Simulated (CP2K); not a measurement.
**Two attempts at InNH2Cl (SMILES [NH2][In][Cl])**

Wanted: the energy of InNH2Cl, UBP86-D4/x2c-SVPall (DKH2, ngrids 4).

The results are computed with CP2K 2026.2.

1 further run of the same task is left out (set aside as unsound or not needed).

## 1. Starting point

The species is InNH2Cl (5 atoms), meant as a doublet with charge 0. As SMILES, `[NH2][In][Cl]`. Geometry: relaxed at PBE0-D4/def2-TZVP. This is one conformer, not always the lowest.

Bond lengths: N1–In2 2.072 Å, In2–Cl3 2.369 Å, N1–H4 1.015 Å, N1–H5 1.017 Å. Angles: N1–In2–Cl3 113.1°, In2–N1–H4 113.0°, In2–N1–H5 110.3°, H4–N1–H5 107.4°.

## 2. First attempt

File molecule.xyz:

```xyz
5

N     -0.142600     0.808600    -0.493900
In    -0.411600    -1.217800    -0.153300
Cl     1.391500    -2.211500     1.018700
H     -0.999700     1.283800    -0.756700
H      0.212300     1.263200     0.343800
```

File gas.inp:

```
&FORCE_EVAL
  METHOD QS
  &DFT
    BASIS_SET_FILE_NAME ./x2c_svpall.basis
    POTENTIAL_FILE_NAME POTENTIAL
    MULTIPLICITY 2
    SPIN_POLARIZED T
    &QS
      METHOD B3LYP
      EPS_DEFAULT 1.0E-10
    &END QS
    &MGRID
      CUTOFF 220
      REL_CUTOFF 50
      NGRIDS 4
    &END MGRID
    &POISSON
      PERIODIC NONE
      POISSON_SOLVER MULTIPOLE
    &END POISSON
    &SCF
      SCF_GUESS ATOMIC
      EPS_SCF 5.0E-07
      MAX_SCF 40
      &OT
        MINIMIZER DIIS
        PRECONDITIONER FULL_SINGLE_INVERSE
      &END OT
      &OUTER_SCF
        EPS_SCF 5.0E-07
        MAX_SCF 5
      &END OUTER_SCF
    &END SCF
    &XC
      &XC_FUNCTIONAL
        &GGA_X_B88
        &END GGA_X_B88
        &GGA_C_P86
        &END GGA_C_P86
      &END XC_FUNCTIONAL
      &VDW_POTENTIAL
        POTENTIAL_TYPE PAIR_POTENTIAL
        &PAIR_POTENTIAL
          TYPE DFTD4
          REFERENCE_FUNCTIONAL BP86
        &END PAIR_POTENTIAL
      &END VDW_POTENTIAL
    &END XC
    &RELATIVISTIC
      METHOD DKH
      DKH_ORDER 2
      TRANSFORMATION ATOM
      POTENTIAL FULL
    &END RELATIVISTIC
    &PRINT
      &MOMENTS
        PERIODIC F
        REFERENCE COM
        MAX_MOMENT 1
      &END MOMENTS
      &MO_CUBES
        NLUMO 5
        NHOMO -1
        WRITE_CUBE F
      &END MO_CUBES
      &HIRSHFELD OFF
      &END HIRSHFELD
    &END PRINT
  &END DFT
  &SUBSYS
    &CELL
      ABC 9.4 10.5 8.8
      PERIODIC NONE
    &END CELL
    &TOPOLOGY
      COORD_FILE_NAME molecule.xyz
      COORD_FILE_FORMAT XYZ
      &CENTER_COORDINATES
      &END CENTER_COORDINATES
    &END TOPOLOGY
    &KIND N
      BASIS_SET x2c-SVPall
      POTENTIAL ALL
    &END KIND
    &KIND In
      BASIS_SET x2c-SVPall
      POTENTIAL ALL
      &POTENTIAL
        10 19 20
        0.50000000 0
      &END POTENTIAL
    &END KIND
    &KIND Cl
      BASIS_SET x2c-SVPall
      POTENTIAL ALL
    &END KIND
    &KIND H
      BASIS_SET x2c-SVPall
      POTENTIAL ALL
    &END KIND
  &END SUBSYS
&END FORCE_EVAL

&GLOBAL
  PROJECT_NAME gas
  RUN_TYPE ENERGY
  PRINT_LEVEL MEDIUM
&END GLOBAL
```

Launch:

```console
$ OMP_NUM_THREADS=1 cp2k.psmp gas.inp > gas.out
```

The log of the run:

```text
*******************************************************************************
 *   ___                                                                       *
 *  /   \                                                                      *
 * [ABORT]                                                                     *
 *  \___/                   invalid value for enumeration:B3LYP                *
 *    |                                                                        *
 *  O/|                                                                        *
 * /| |                                                                        *
 * / \                                     input/input_enumeration_types.F:215 *
 *******************************************************************************

 ===== Routine Calling Stack =====

            6 val_create_parsing
            5 section_vals_parse
            4 section_vals_parse
            3 section_vals_parse
            2 section_vals_parse
            1 read_input
```

Wall time 0.76 s (1 thread of AMD EPYC 9R45 (Zen 5), shared host); peak memory 0.17 GiB.

## 3. Reading the log

The program refused the input.

The log says `\___/                   invalid value for enumeration:B3LYP`. What is wrong: the keyword for the method is given a word that it doesn't take. Among its listed settings the sound run differs in this, and the input shows the rest: SCF convergence threshold 1e-05 in place of 5e-07; ot preconditioner FULL_ALL in place of FULL_SINGLE_INVERSE; outer scf 2 in place of 5; virtuals after ot 2 in place of 5.

## 4. Second attempt

molecule.xyz is that of step 2.

File run.inp:

```
&GLOBAL
   PROJECT run
   RUN_TYPE ENERGY
   PRINT_LEVEL MEDIUM
&END GLOBAL
&FORCE_EVAL
   METHOD Quickstep
   &DFT
      BASIS_SET_FILE_NAME ./x2c_svpall.basis
      POTENTIAL_FILE_NAME POTENTIAL
      CHARGE 0
      MULTIPLICITY 2
      UNRESTRICTED_KOHN_SHAM T
      ! Quickstep
      &QS
         METHOD GAPW
         EPS_DEFAULT 1.0E-10
      &END QS
      ! plane-wave cutoff in Ry
      &MGRID
         CUTOFF 220
         REL_CUTOFF 50
         NGRIDS 4
      &END MGRID
      ! isolated system
      &POISSON
         PERIODIC NONE
         POISSON_SOLVER MULTIPOLE
      &END POISSON
      &SCF
         SCF_GUESS ATOMIC
         EPS_SCF 1.0E-05
         MAX_SCF 40
         &OT ON
            MINIMIZER DIIS
            PRECONDITIONER FULL_ALL
         &END OT
         &OUTER_SCF
            EPS_SCF 1.0E-05
            MAX_SCF 2
         &END OUTER_SCF
      &END SCF
      &XC
         &XC_FUNCTIONAL
            &GGA_X_B88
            &END GGA_X_B88
            &GGA_C_P86
            &END GGA_C_P86
         &END XC_FUNCTIONAL
         &VDW_POTENTIAL
            POTENTIAL_TYPE PAIR_POTENTIAL
            &PAIR_POTENTIAL
               TYPE DFTD4
               REFERENCE_FUNCTIONAL BP86
            &END PAIR_POTENTIAL
         &END VDW_POTENTIAL
      &END XC
      &RELATIVISTIC
         METHOD DKH
         DKH_ORDER 2
         TRANSFORMATION ATOM
         POTENTIAL FULL
      &END RELATIVISTIC
      &PRINT
         &MOMENTS
            PERIODIC F
            REFERENCE COM
            MAX_MOMENT 1
         &END MOMENTS
         &MO_CUBES
            NLUMO 2
            NHOMO -1
            WRITE_CUBE F
         &END MO_CUBES
         &HIRSHFELD OFF
         &END HIRSHFELD
      &END PRINT
   &END DFT
   &SUBSYS
      &CELL
         ABC [angstrom] 9.4 10.5 8.8
         PERIODIC NONE
      &END CELL
      &TOPOLOGY
         COORD_FILE_NAME molecule.xyz
         COORD_FILE_FORMAT XYZ
         &CENTER_COORDINATES
         &END CENTER_COORDINATES
      &END TOPOLOGY
      &KIND N
         BASIS_SET x2c-SVPall
         POTENTIAL ALL
      &END KIND
      &KIND In
         BASIS_SET x2c-SVPall
         POTENTIAL ALL
         &POTENTIAL
            10 19 20
            0.50000000 0
         &END POTENTIAL
      &END KIND
      &KIND Cl
         BASIS_SET x2c-SVPall
         POTENTIAL ALL
      &END KIND
      &KIND H
         BASIS_SET x2c-SVPall
         POTENTIAL ALL
      &END KIND
   &END SUBSYS
&END FORCE_EVAL
```

Launch:

```console
$ OMP_NUM_THREADS=1 cp2k.psmp -i run.inp -o run.out
```

The log of the run:

```text
CP2K| version string:                                       CP2K version 2026.2
[...]
 GLOBAL| Method name                                                        CP2K
[...]
 GLOBAL| Run type                                                         ENERGY
[...]
 DFT| Spin unrestricted (spin-polarized) Kohn-Sham calculation               UKS
 DFT| Multiplicity                                                             2
[...]
 DFT| Charge                                                                   0
[...]
 FUNCTIONAL| GGA_X_B88:
[...]
 FUNCTIONAL| GGA_C_P86:
[...]
 QS| Method:                                                                GAPW
[...]
 QS| Density cutoff [a.u.]:                                                110.0
[...]
 QS| Relative density cutoff [a.u.]:                                        25.0
[...]
                             - Atoms:                                          5
[...]
                             - Spherical basis functions:                     78
[...]
 Number of electrons:                                                         38
[...]
     1 OT DIIS     0.15E+00    0.6     0.39132913     -6229.9808891361 -6.23E+03
[...]
    18 OT DIIS     0.15E+00    0.8     0.00000578     -6450.3811173532 -2.27E-07
  *** SCF run converged in    18 steps ***
[...]
  Overlap energy of the core charge distribution:               0.00000034989067
  Self energy of the core charge distribution:              -1604.08214115579563
  Core Hamiltonian energy:                                  -5434.94307148324697
  Hartree energy:                                             407.51856025756081
  Exchange-correlation energy:                                -31.71725140693946
  Dispersion energy:                                           -0.00502244413605
[...]
                     Mulliken Population Analysis
 #  Atom  Element  Kind  Atomic population (alpha,beta) Net charge  Spin moment
       1     N        1         3.832507     3.530528    -0.363035     0.301978
       2     In       2        24.579777    24.030266     0.389957     0.549511
       3     Cl       3         8.720371     8.571136    -0.291507     0.149234
       4     H        4         0.431133     0.437341     0.131526    -0.006209
       5     H        4         0.436213     0.430728     0.133059     0.005485
 # Total charge and spin       38.000000    37.000000     0.000000     1.000000
[...]
  Dipole moment [Debye]
    X= -0.2512675E+01 Y=  0.1890583E+01 Z= -0.5418475E+00  Total=      3.1908366
[...]
 HOMO - LUMO gap [eV] :    1.809082
 ENERGY| Total FORCE_EVAL ( QS ) energy [hartree]          -6450.381117353173067
[...]
```

Run time: 40 s. Hardware: 1 thread of AMD EPYC 9R45 (Zen 5), shared host; peak memory 0.53 GiB.

## 5. What came out

At UBP86-D4/x2c-SVPall (DKH2, ngrids 4):

| quantity | value |
| --- | --- |
| total energy | -6450.38112 Eh |
| dipole moment | 3.19 D |
| HOMO energy (highest over α and β) | -5.29 eV |
| LUMO energy (lowest over α and β) | -4.46 eV |
| dispersion energy | -13.19 kJ/mol |
| ⟨S²⟩ | 0.753 |
